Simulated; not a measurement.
# Cs2Ta3S6: properties of a relaxed candidate, part 2 of 3

Aim: for this structure of Cs2Ta3S6, compute bands, density of states and charges, tighten the relaxation, test it by its phonons and get its elastic tensor.

DFT PBE, scalar-relativistic, plane waves, PAW. Earlier steps stand in the parts before.

### 3 Relaxing to 0.001 eV/Å, on the response runs' mesh and smearing

File input.yaml:

```yaml
crystal:
  lattice:
    - [6.0205789646, 0.0, 0.0]
    - [-3.0102894823, 5.2139743289, 0.0]
    - [0.0, 0.0, 8.5426112506]
  atoms:
    - { symbol: Cs, position: [0.6666666667, 0.3333333333, 0.5] }
    - { symbol: Cs, position: [0.3333333333, 0.6666666667, 0.5] }
    - { symbol: Ta, position: [0.3333333333, 0.6666666667, 0.0] }
    - { symbol: Ta, position: [0.0, 0.0, 0.0] }
    - { symbol: Ta, position: [0.6666666667, 0.3333333333, 0.0] }
    - { symbol: S, position: [0.6686005287, 0.0, 0.1769358595] }
    - { symbol: S, position: [0.3313994713, 0.3313994713, 0.1769358595] }
    - { symbol: S, position: [0.0, 0.6686005287, 0.1769358595] }
    - { symbol: S, position: [0.3313994713, 0.0, 0.8230641405] }
    - { symbol: S, position: [0.0, 0.3313994713, 0.8230641405] }
    - { symbol: S, position: [0.6686005287, 0.6686005287, 0.8230641405] }
basis:
  ecutwfc: 420
kpoints:
  mp_grid: { grid: [6, 6, 6] }
hamiltonian:
  xc: pbe
scf:
  occupations: { method: fermi_dirac, width: 0.15 }
output:
  forces: true
  stress: true
  eigenvalues: true
relax:
  adjacent_minimum: "off"
  f_tol: 0.001
  max_steps: 60
  cell: { stress_tol: 0.01 }
```

Started as:

```
$ dft run input.yaml --threads 1 --pin off --max-ram 2560MiB --backend cpu --events-out ev --progress --plain --runs-dir out
```

The program printed:

```text
Warning: RAYON_NUM_THREADS=1 ignored (pool sized by the plan → 1); use --threads N
band count auto-derived: 59 (N_el = 93.0; filled up to band 47; 58 by the electrons, moments and atoms)
Engine: dft, aarch64-unknown-linux-gnu
Pseudopotentials: kind: paw
Pseudopotential: Cs, paw, valence charge 9, recommended cutoff 420 eV (normal), Cs.paw
Pseudopotential: Ta, paw, valence charge 13, recommended cutoff 420 eV (normal), Ta.paw
Pseudopotential: S, paw, valence charge 6, recommended cutoff 420 eV (normal), S.paw
Functional definition: PBE
  parameter kappa = 0.804
  parameter beta = 0.06672455060314922
  exchange = pbe_x(kappa = kappa, mu = beta*pi^2/3)
  correlation = pbe_c(beta = beta)
Crystal: 11 atoms, lattice volume = 268.162 Å³
Basis set: ecut = 420 eV, 5195 PW (Γ), exchange–correlation on 90×90×120 points (8 copies of the dense FFT grid, shifted against one another)
Bands: 59, of which v1, the nominal top of the filled ones, is band 47 counted from 1 (46 counted from 0)
Symmetry: 12 space group operations
Space group: P-31m (ITA 162), of the structure as read, at distance tolerance 6.4e-5 Å
k-points: 34 of 216
Non-local potential: Cs, projectors of the file, l = 0: 3, l = 1: 2, l = 2: 2, l = 3: 2
Non-local potential: Ta, projectors of the file, l = 0: 3, l = 1: 2, l = 2: 2, l = 3: 1
Non-local potential: S, projectors of the file, l = 0: 2, l = 1: 2, l = 2: 2
PAW form: soft (Blöchl's): semilocal exchange-correlation on the pseudo side does not see the compensation charge
PAW one-centre angular grid: Cs, 194 points (default); XC on 64 Gauss nodes
PAW one-centre angular grid: Ta, 590 points (default); XC on 64 Gauss nodes
PAW one-centre angular grid: S, 110 points (default); XC on 64 Gauss nodes
Initial density: superposition of atomic densities (neutral atoms: chi_scale 0, normalization atom), corrected by the library's trained network
Initial wavefunctions: pseudopotential atomic-orbital guess
Functional: x = pbe(κ = 0.804, μ = 0.2195149727645171), c = pbe(β = 0.06672455060314922)
SCF iter   1: F=—  HF=-46562.413142 eV  |F-HF|=—  |Δ(HF+E_count)|=         —  Δρ=2.76e-3  dr2=1.00e-1  ethr=1.77e-3  ⟨swp⟩=8.5  Hψ=9463  notcnv=0
preconditioner: auto → LDOS  [metal: Δε(μ)=0.053 eV  Ē_g=8.757 eV  σ=0.150 eV  W_gap=0.09  n_scr=54 (ndim 8)  ℏωp=18.3 eV  f_vac=0.074  D(μ)=5.02/eV (n_scr^D=22)  β→1.0]
SCF iter   2: F=—  HF=-46562.410600 eV  |F-HF|=—  |Δ(HF+E_count)|=   2.54e-3  Δρ=1.58e-3  dr2=1.92e-2  ethr=1.08e-4  ⟨swp⟩=2.1  Hψ=3125  notcnv=0
SCF iter   3: F=—  HF=-46562.407277 eV  |F-HF|=—  |Δ(HF+E_count)|=   3.32e-3  Δρ=5.02e-4  dr2=1.70e-3  ethr=2.07e-5  ⟨swp⟩=2.0  Hψ=3099  notcnv=0
SCF iter   4: F=—  HF=-46562.407144 eV  |F-HF|=—  |Δ(HF+E_count)|=   1.33e-4  Δρ=9.18e-5  dr2=8.14e-5  ethr=1.83e-6  ⟨swp⟩=2.0  Hψ=3028  notcnv=0
SCF iter   5: F=—  HF=-46562.407045 eV  |F-HF|=—  |Δ(HF+E_count)|=   9.92e-5  Δρ=2.07e-5  dr2=3.88e-6  ethr=8.76e-8  ⟨swp⟩=2.4  Hψ=3005  notcnv=0
SCF iter   6: F=—  HF=-46562.407046 eV  |F-HF|=—  |Δ(HF+E_count)|=   1.72e-6  Δρ=8.11e-6  dr2=2.57e-7  ethr=4.17e-9  ⟨swp⟩=2.6  Hψ=3071  notcnv=0
SCF iter   7: F=-46562.407046 eV  HF=-46562.407046 eV  |F-HF|=4.90e-9  |Δ(HF+E_count)|=   3.45e-8  Δρ=1.83e-6  dr2=1.21e-8  ethr=1.08e-10  ⟨swp⟩=9.6  Hψ=8910  notcnv=0
SCF 1 converged in 7 iterations: F = -46562.407046 eV  dr2 = 1.21e-8
relax step   1: F+E_penalty+E_count = -46562.40704644 eV  Δ(F+E_penalty+E_count) = +0.000e0 eV  max|allowed force component| = 1.666e-2 eV/Å  Δτ_max = 0.0000 Å  P = +0.172 GPa  Ω = 268.162 Å³  (7 SCF iters, dr2 threshold 1.00e-7 eV, accepted)
Crystal: 11 atoms, lattice volume = 270.047 Å³
Basis set: ecut = 420 eV, 5315 PW (Γ), exchange–correlation on 90×90×120 points (8 copies of the dense FFT grid, shifted against one another)
Initial density: handed on by an earlier stage of this run
Initial wavefunctions: those handed on with the density
iter 1 solved again at ethr=1.60e-6 eV; its pass at ethr=3.10e-3 eV (dr2=1.48e-3 eV) is discarded
SCF iter   1: F=—  HF=-46562.408329 eV  |F-HF|=—  |Δ(HF+E_count)|=         —  Δρ=5.32e-4  dr2=1.32e-3  ethr=1.60e-6  ⟨swp⟩=3.0  Hψ=10141  notcnv=0
preconditioner: auto → LDOS  [metal: Δε(μ)=0.003 eV  Ē_g=8.760 eV  σ=0.150 eV  W_gap=0.00  n_scr=54 (ndim 8)  ℏωp=18.2 eV  f_vac=0.078  D(μ)=5.10/eV (n_scr^D=22)  β→1.0]
SCF iter   2: F=—  HF=-46562.408170 eV  |F-HF|=—  |Δ(HF+E_count)|=   1.58e-4  Δρ=2.83e-4  dr2=4.56e-4  ethr=1.42e-6  ⟨swp⟩=2.0  Hψ=3139  notcnv=0
SCF iter   3: F=—  HF=-46562.408072 eV  |F-HF|=—  |Δ(HF+E_count)|=   9.79e-5  Δρ=5.35e-5  dr2=1.70e-5  ethr=4.90e-7  ⟨swp⟩=2.0  Hψ=2747  notcnv=0
SCF iter   4: F=—  HF=-46562.407874 eV  |F-HF|=—  |Δ(HF+E_count)|=   1.99e-4  Δρ=1.29e-5  dr2=8.23e-7  ethr=1.83e-8  ⟨swp⟩=2.0  Hψ=3198  notcnv=0
SCF iter   5: F=-46562.407873 eV  HF=-46562.407874 eV  |F-HF|=2.16e-8  |Δ(HF+E_count)|=   2.52e-8  Δρ=3.15e-6  dr2=5.67e-8  ethr=2.06e-10  ⟨swp⟩=8.4  Hψ=8617  notcnv=0
SCF 2 converged in 5 iterations: F = -46562.407873 eV  dr2 = 5.67e-8
relax step   2: F+E_penalty+E_count = -46562.40787349 eV  Δ(F+E_penalty+E_count) = -8.270e-4 eV  max|allowed force component| = 2.016e-2 eV/Å  Δτ_max = 0.0073 Å  P = -0.063 GPa  Ω = 270.047 Å³  energy of the carried Pulay correction = -1.806e-4 eV  (5 SCF iters, dr2 threshold 1.92e-7 eV, accepted)
Crystal: 11 atoms, lattice volume = 269.382 Å³
Basis set: ecut = 420 eV, 5207 PW (Γ), exchange–correlation on 90×90×120 points (8 copies of the dense FFT grid, shifted against one another)
iter 1 solved again at ethr=1.94e-7 eV; its pass at ethr=3.10e-3 eV (dr2=1.80e-4 eV) is discarded
SCF iter   1: F=—  HF=-46562.408745 eV  |F-HF|=—  |Δ(HF+E_count)|=         —  Δρ=2.03e-4  dr2=1.69e-4  ethr=1.94e-7  ⟨swp⟩=3.1  Hψ=10002  notcnv=0
preconditioner: auto → LDOS  [metal: Δε(μ)=0.050 eV  Ē_g=8.759 eV  σ=0.150 eV  W_gap=0.08  n_scr=54 (ndim 8)  ℏωp=18.2 eV  f_vac=0.077  D(μ)=5.07/eV (n_scr^D=22)  β→1.0]
SCF iter   2: F=—  HF=-46562.408732 eV  |F-HF|=—  |Δ(HF+E_count)|=   1.31e-5  Δρ=1.04e-4  dr2=6.24e-5  ethr=1.81e-7  ⟨swp⟩=2.0  Hψ=3139  notcnv=0
SCF iter   3: F=—  HF=-46562.408489 eV  |F-HF|=—  |Δ(HF+E_count)|=   2.43e-4  Δρ=1.93e-5  dr2=2.09e-6  ethr=6.71e-8  ⟨swp⟩=2.0  Hψ=2744  notcnv=0
SCF iter   4: F=—  HF=-46562.408544 eV  |F-HF|=—  |Δ(HF+E_count)|=   5.51e-5  Δρ=4.47e-6  dr2=8.76e-8  ethr=2.25e-9  ⟨swp⟩=2.0  Hψ=3212  notcnv=0
SCF iter   5: F=-46562.408544 eV  HF=-46562.408544 eV  |F-HF|=9.31e-10  |Δ(HF+E_count)|=   1.67e-9  Δρ=9.31e-7  dr2=5.27e-9  ethr=4.42e-11  ⟨swp⟩=7.6  Hψ=7734  notcnv=0
SCF 3 converged in 5 iterations: F = -46562.408544 eV  dr2 = 5.27e-9
relax step   3: F+E_penalty+E_count = -46562.40854380 eV  Δ(F+E_penalty+E_count) = -6.703e-4 eV  max|allowed force component| = 1.549e-3 eV/Å  Δτ_max = 0.0032 Å  P = -0.008 GPa  Ω = 269.382 Å³  energy of the carried Pulay correction = -1.170e-4 eV  (5 SCF iters, dr2 threshold 4.11e-8 eV, accepted)
Crystal: 11 atoms, lattice volume = 269.361 Å³
iter 1 solved again at ethr=1.94e-10 eV; its pass at ethr=3.10e-3 eV (dr2=1.80e-7 eV) is discarded
SCF iter   1: F=—  HF=-46562.408775 eV  |F-HF|=—  |Δ(HF+E_count)|=         —  Δρ=5.66e-6  dr2=1.87e-7  ethr=1.94e-10  ⟨swp⟩=3.4  Hψ=9991  notcnv=0
preconditioner: auto → LDOS  [metal: Δε(μ)=0.050 eV  Ē_g=8.761 eV  σ=0.150 eV  W_gap=0.08  n_scr=54 (ndim 8)  ℏωp=18.2 eV  f_vac=0.077  D(μ)=5.07/eV (n_scr^D=22)  β→1.0]
SCF iter   2: F=—  HF=-46562.408546 eV  |F-HF|=—  |Δ(HF+E_count)|=   2.29e-4  Δρ=2.12e-6  dr2=1.37e-8  ethr=1.94e-10  ⟨swp⟩=2.0  Hψ=2982  notcnv=0
SCF iter   3: F=—  HF=-46562.408546 eV  |F-HF|=—  |Δ(HF+E_count)|=  4.15e-10  Δρ=7.28e-7  dr2=4.35e-9  ethr=1.47e-11  ⟨swp⟩=2.0  Hψ=3209  notcnv=0
SCF iter   4: F=—  HF=-46562.408546 eV  |F-HF|=—  |Δ(HF+E_count)|=  4.58e-10  Δρ=2.50e-7  dr2=4.51e-10  ethr=4.68e-12  ⟨swp⟩=2.0  Hψ=2648  notcnv=0
SCF iter   5: F=-46562.408546 eV  HF=-46562.408546 eV  |F-HF|=1.46e-11  |Δ(HF+E_count)|=  5.82e-11  Δρ=6.63e-8  dr2=2.18e-11  ethr=1.00e-12  ⟨swp⟩=4.8  Hψ=6709  notcnv=0
SCF 4 converged in 5 iterations: F = -46562.408546 eV  dr2 = 2.18e-11
relax step   4: F+E_penalty+E_count = -46562.40854647 eV  Δ(F+E_penalty+E_count) = -2.665e-6 eV  max|allowed force component| = 4.330e-4 eV/Å  Δτ_max = 0.0001 Å  P = +0.002 GPa  Ω = 269.361 Å³  energy of the carried Pulay correction = -1.150e-4 eV  (5 SCF iters, dr2 threshold 1.50e-10 eV, accepted)
Initial wavefunctions: pseudopotential atomic-orbital guess (no wavefunctions were taken with the density)
iter 1 solved again at ethr=1.53e-6 eV; its pass at ethr=3.10e-3 eV (dr2=1.42e-3 eV) is discarded
SCF iter   1: F=—  HF=-46562.408599 eV  |F-HF|=—  |Δ(HF+E_count)|=         —  Δρ=4.38e-5  dr2=1.27e-7  ethr=1.53e-6  ⟨swp⟩=3.2  Hψ=13850  notcnv=0
eigensolver tolerance schedule: the retry pair's looser diagonalisation over-reported the residual by 11227.13 of it (diagonalisation noise at an unbounded share of the residual, at the tolerance the schedule requests for it); recorded, not acted on — ethr = c·dr2/N_el stays at c = 1.0e-1
SCF iter   2: F=—  HF=-46562.408672 eV  |F-HF|=—  |Δ(HF+E_count)|=   7.33e-5  Δρ=1.91e-6  dr2=1.72e-8  ethr=1.36e-10  ⟨swp⟩=3.9  Hψ=5038  notcnv=0
SCF iter   3: F=—  HF=-46562.408672 eV  |F-HF|=—  |Δ(HF+E_count)|=   1.95e-8  Δρ=6.95e-7  dr2=1.51e-9  ethr=1.85e-11  ⟨swp⟩=2.3  Hψ=3257  notcnv=0
SCF iter   4: F=—  HF=-46562.408672 eV  |F-HF|=—  |Δ(HF+E_count)|=   6.06e-9  Δρ=2.00e-7  dr2=2.59e-10  ethr=1.62e-12  ⟨swp⟩=2.4  Hψ=3252  notcnv=0
SCF iter   5: F=—  HF=-46562.408672 eV  |F-HF|=—  |Δ(HF+E_count)|=  2.91e-10  Δρ=6.56e-8  dr2=2.12e-11  ethr=1.00e-12  ⟨swp⟩=2.0  Hψ=2649  notcnv=0
SCF iter   6: F=-46562.408672 eV  HF=-46562.408672 eV  |F-HF|=0.00e0  |Δ(HF+E_count)|=  1.46e-11  Δρ=1.26e-8  dr2=1.81e-12  ethr=1.00e-12  ⟨swp⟩=9.5  Hψ=9495  notcnv=0
SCF 5 converged in 6 iterations: F = -46562.408672 eV  dr2 = 1.81e-12
relax step   5: F+E_penalty+E_count = -46562.40867214 eV  Δ(F+E_penalty+E_count) = -1.257e-4 eV  max|allowed force component| = 4.191e-4 eV/Å  Δτ_max = 0.0000 Å  P = +0.002 GPa  Ω = 269.361 Å³  stress off target by 2.59e-3 GPa  SCF on the basis re-selected at this cell (its energy is not comparable with the rows above)  (6 SCF iters)
basis re-selected at this cell: Δ(F+E_penalty+E_count) = -1.257e-4 eV, ΔP = +0.000 GPa vs the last step (what re-selecting the basis moved, of the pressure what is left beyond the Pulay correction that the steps carried, after the strain that the cell walked since its last selection, with what the two solves' SCF thresholds leave and, on support functions, any second-order correction that the steps lacked; it is no measure of the basis error at this ecutwfc). This SCF's stress stands 2.59e-3 GPa from its target on what of the cell is left free (relax.cell.stress_tol is 1.00e-2 GPa) and its largest allowed force component is 4.19e-4 eV/Å (relax.f_tol is 1.00e-3 eV/Å): within both
SCF converged after 6 iterations
Free energy (F): -46562.408672 eV
Harris-Foulkes:  -46562.408672 eV  (|F-HF|=0.00e0)
Internal energy: -46562.038387 eV  (E = F + TS)
E sigma→0 (E₀):  -46562.223529 eV
Entropy (-TS):   -0.370285 eV (-33.662 meV/atom)
Fermi energy:    9.834220 eV
--- Per-component energies (eV) ---
  E_band       = -681.185330
  E_kinetic    = 2030.643707
  E_local      = -6363.224942  (includes V_loc(G=0)·N_el)
  E_nonlocal   = 271.297895
  E_hartree    = 2592.860953
  E_xc         = -1591.369655
  E_vxc        = -1396.169581  (∫ρ·V_xc dr)
  E_paw        = -38924.548951  (= ΣΔE_a)
  E_vpaw       = -409.454903  (= ΣTr[D̂ρ^β])
  E_aug_tail   = 0.000482  (compensation charges beyond the density's cutoff)
  E_ewald      = -4577.697876
  E_smearing   = -0.370285  (= −TS)
  E_closure    = -0.000000  (closes the sum)
  Σ components = -46562.408672   (vs F -46562.408672, Δ=0.00e0)
--- Forces (eV/Å), atoms counted from 1 ---
  atom   1  Cs     0.00000000     0.00000000     0.00000000
  atom   2  Cs     0.00000000    -0.00000000    -0.00000000
  atom   3  Ta     0.00000000     0.00000000     0.00000000
  atom   4  Ta     0.00000000     0.00000000     0.00000000
  atom   5  Ta    -0.00000000    -0.00000000    -0.00000000
  atom   6  S     -0.00001442    -0.00000000     0.00041912
  atom   7  S      0.00000721     0.00001249     0.00041912
  atom   8  S      0.00000721    -0.00001249     0.00041912
  atom   9  S      0.00001442    -0.00000000    -0.00041912
  atom  10  S     -0.00000721     0.00001249    -0.00041912
  atom  11  S     -0.00000721    -0.00001249    -0.00041912
  max |Σ_I F_I| component: 2.31e-18 eV/Å
--- Stress (GPa, compression-positive) ---
        0.002363       0.000000       0.000000
        0.000000       0.002363       0.000000
        0.000000       0.000000       0.002593
  P = ⅓ Tr σ = 0.0024 GPa (0.024 kbar)
--- Band table (eV; the first three rows and the last of 34) ---
  k-point 0: bands = ["-59.1522", "-59.1446", "-59.1427", "-25.7626", "-25.7626", "-25.7568", "-25.7568", "-25.6274", "-25.6274", "-25.5578", "-25.5192", "-25.5121", "-13.8088", "-13.2568", "-5.0824", "-3.9494", "-3.4834", "-3.4834", "-3.4539", "-3.4539", "-1.3332", "-1.3332", "-0.3564", "0.0019", "0.2095", "0.2095", "3.2122", "4.0005", "4.0307", "4.2859", "4.2859", "4.3316", "4.3316", "5.5251", "5.5251", "5.5594", "5.5594", "5.6666", "5.6666", "5.9529", "6.1372", "6.9914", "8.2505", "8.2505", "9.5447", "9.6857", "9.6857", "10.6134", "10.6427", "10.6454", "10.6454", "10.9052", "10.9052", "11.4221", "12.3956", "12.3956", "12.9745", "12.9745", "13.2410"]
  k-point 1: bands = ["-59.1522", "-59.1447", "-59.1427", "-25.7626", "-25.7626", "-25.7568", "-25.7568", "-25.6274", "-25.6274", "-25.5578", "-25.5192", "-25.5121", "-13.8087", "-13.2568", "-5.1026", "-3.9087", "-3.4827", "-3.4827", "-3.4549", "-3.4549", "-1.3327", "-1.3327", "-0.4213", "-0.0048", "0.2095", "0.2095", "3.3314", "4.0472", "4.0605", "4.2961", "4.2961", "4.3362", "4.3362", "5.5100", "5.5100", "5.5552", "5.5552", "5.6567", "5.6567", "5.9317", "6.0536", "6.8125", "8.2461", "8.2461", "9.6712", "9.6875", "9.6875", "10.6353", "10.6573", "10.7269", "10.7269", "10.9083", "10.9083", "11.3645", "12.3916", "12.3916", "13.0112", "13.0112", "13.0323"]
  k-point 2: bands = ["-59.1522", "-59.1447", "-59.1427", "-25.7626", "-25.7626", "-25.7568", "-25.7568", "-25.6274", "-25.6274", "-25.5578", "-25.5192", "-25.5121", "-13.8086", "-13.2567", "-5.1399", "-3.8286", "-3.4812", "-3.4812", "-3.4570", "-3.4570", "-1.3316", "-1.3316", "-0.5468", "-0.0179", "0.2097", "0.2097", "3.5721", "4.1020", "4.1953", "4.3168", "4.3168", "4.3461", "4.3461", "5.4686", "5.4686", "5.5607", "5.5607", "5.6334", "5.6334", "5.8734", "5.8792", "6.4612", "8.2375", "8.2375", "9.6909", "9.6909", "9.9221", "10.6766", "10.6874", "10.9105", "10.9105", "10.9262", "10.9262", "11.2191", "12.2652", "12.2652", "12.8846", "12.8846", "13.0878"]
  k-point 33: bands = ["-59.1489", "-59.1454", "-59.1454", "-25.7722", "-25.7722", "-25.7677", "-25.6620", "-25.6620", "-25.6586", "-25.5380", "-25.5255", "-25.5255", "-13.5440", "-13.5440", "-4.0665", "-4.0665", "-4.0632", "-3.6621", "-3.6586", "-3.6586", "-1.5368", "-0.5688", "-0.5688", "-0.2451", "-0.2451", "0.5731", "3.6668", "3.7325", "3.7325", "4.4961", "4.6213", "4.6213", "4.9245", "5.0109", "5.0109", "5.6858", "5.6858", "5.6921", "6.6264", "6.6608", "6.6608", "7.0977", "7.1221", "7.1221", "8.6452", "8.7038", "8.7038", "10.5295", "11.3179", "11.3179", "11.3378", "11.3648", "11.3648", "11.8621", "12.5310", "12.7338", "12.7338", "13.1641", "13.1641"]
--- Relaxed structure (4 steps of the walk, 4 accepted, 1 SCFs on fresh bases) ---
  F+E_penalty+E_count = -46562.40867214 eV   max|allowed force component| = 4.191e-4 eV/Å   (the final SCF, on the basis selected at the relaxed cell)
  cell:  # Å, volume = 269.3607 Å³
    - [6.038262320265717, -1.7980957433164065e-34, 5.5740968042808604e-33]
    - [-3.0191311601328583, 5.229288564064478, -2.4237025306390736e-33]
    - [9.524933830415973e-33, 1.0205286246874258e-33, 8.530600308026303]
  atoms:
    - { symbol: Cs, position: [0.6666666666666667, 0.3333333333333333, 0.5] }
    - { symbol: Cs, position: [0.33333333333333337, 0.6666666666666669, 0.5] }
    - { symbol: Ta, position: [0.33333333333333337, 0.6666666666666669, -4.182490426751071e-21] }
    - { symbol: Ta, position: [-2.071482252237273e-22, -1.3291721691216274e-22, -4.1824904267510706e-21] }
    - { symbol: Ta, position: [0.6666666666666667, 0.3333333333333333, -4.1824904267510706e-21] }
    - { symbol: S, position: [0.6686186714370016, -1.3291721691228142e-22, 0.17644689231859162] }
    - { symbol: S, position: [0.3313813285629982, 0.3313813285629982, 0.17644689231859162] }
    - { symbol: S, position: [1.1102230246251565e-16, 0.6686186714370018, 0.17644689231859162] }
    - { symbol: S, position: [0.3313813285629982, -1.329172169120598e-22, 0.8235531076814084] }
    - { symbol: S, position: [-1.3794578547629428e-33, 0.3313813285629982, 0.8235531076814084] }
    - { symbol: S, position: [0.6686186714370017, 0.6686186714370018, 0.8235531076814084] }
```

It took 3.2 min on 1 thread of Arm Neoverse V1, shared host; peak memory 0.75 GiB.

Relaxation path:

| step | E - E(step 1) (eV/cell) | largest force component (eV/Å) | pressure (GPa) | volume (Å³) |
| --- | --- | --- | --- | --- |
| 1 | 0.0000 | 0.0167 | 0.17 | 268.16 |
| 2 | -0.0008 | 0.0202 | -0.06 | 270.05 |
| 3 | -0.0015 | 0.0015 | -0.01 | 269.38 |
| 4 | -0.0015 | 0.0004 | 0.00 | 269.36 |
| 5 | -0.0016 | 0.0004 | 0.00 | 269.36 |

Step 1 is the start. Step 5 repeats the geometry before it on a plane-wave basis chosen anew for that cell, so its energy need not be comparable with the rows above.

|  | before | after | change |
| --- | --- | --- | --- |
| a (Å) | 6.021 | 6.038 | +0.3 % |
| b (Å) | 6.021 | 6.038 | +0.3 % |
| c (Å) | 8.543 | 8.531 | -0.1 % |
| volume (Å³/atom) | 24.38 | 24.49 | +0.4 % |
| shortest distance (Å) | 2.503 | 2.504 | 0.0 % |
| space group (0.01 Å) | P-31m | P-31m | same |

The run keeps the 12 symmetry operations of the start, so it could not have lowered the symmetry.

### 4 Variant: xc_grid 4, dispersion d4

File input.yaml:

```yaml
crystal:
  lattice:
    - [6.0382623203, 0.0, 0.0]
    - [-3.0191311601, 5.2292885641, 0.0]
    - [0.0, 0.0, 8.530600308]
  atoms:
    - { symbol: Cs, position: [0.6666666667, 0.3333333333, 0.5] }
    - { symbol: Cs, position: [0.3333333333, 0.6666666667, 0.5] }
    - { symbol: Ta, position: [0.3333333333, 0.6666666667, 0.0] }
    - { symbol: Ta, position: [0.0, 0.0, 0.0] }
    - { symbol: Ta, position: [0.6666666667, 0.3333333333, 0.0] }
    - { symbol: S, position: [0.6686186714, 0.0, 0.1764468923] }
    - { symbol: S, position: [0.3313813286, 0.3313813286, 0.1764468923] }
    - { symbol: S, position: [0.0, 0.6686186714, 0.1764468923] }
    - { symbol: S, position: [0.3313813286, 0.0, 0.8235531077] }
    - { symbol: S, position: [0.0, 0.3313813286, 0.8235531077] }
    - { symbol: S, position: [0.6686186714, 0.6686186714, 0.8235531077] }
basis:
  ecutwfc: 420
  xc_grid: 4
kpoints:
  mp_grid: { grid: [6, 6, 6] }
hamiltonian:
  xc: pbe
  dispersion: d4
scf:
  occupations: { method: fermi_dirac, width: 0.15 }
output:
  forces: true
  eigenvalues: true
  stress: true
```

Started as:

```
$ dft run input.yaml --threads 1 --pin off --max-ram 2560MiB --backend cpu --events-out ev --progress --plain --runs-dir out
```

The program printed (excerpt; [...] marks lines left out):

```text
Warning: RAYON_NUM_THREADS=1 ignored (pool sized by the plan → 1); use --threads N
band count auto-derived: 59 (N_el = 93.0; filled up to band 47; 58 by the electrons, moments and atoms)
[...]
[... 3 set-up lines as earlier in the session ...]
[...]
  atom   5  Ta     0.00000000     0.00000000    -0.00000000
  atom   6  S      0.00312556    -0.00000000    -0.06628630
  atom   7  S     -0.00156278    -0.00270682    -0.06628630
  atom   8  S     -0.00156278     0.00270682    -0.06628630
[...]
--- Stress (GPa, compression-positive) ---
       -1.820742      -0.000000      -0.000000
       -0.000000      -1.820742      -0.000000
       -0.000000      -0.000000      -1.457189
  P = ⅓ Tr σ = -1.6996 GPa (-16.996 kbar)
--- Band table (eV; the first three rows and the last of 34) ---
[...]
```

Wall time 34 s (1 thread of Arm Neoverse V1, shared host); peak memory 0.98 GiB.

```csv
run,ending,energy change,pressure (GPa),gap (eV),force (eV/Å),cycles,time
step 3,converged,0,0.0,0.00,0.00,28,3.2 min
variant,converged,-274.5 meV/atom (offset of the dispersion model),-1.7,0.00,0.07,7,34 s
```

Changing the numerical grids and dispersion term moves the energy by -274.5 meV/atom, and the pressure goes from 0.0 to -1.7 GPa and the largest force goes from 0.00 to 0.07 eV/Å.

[end of part 2 of 3]
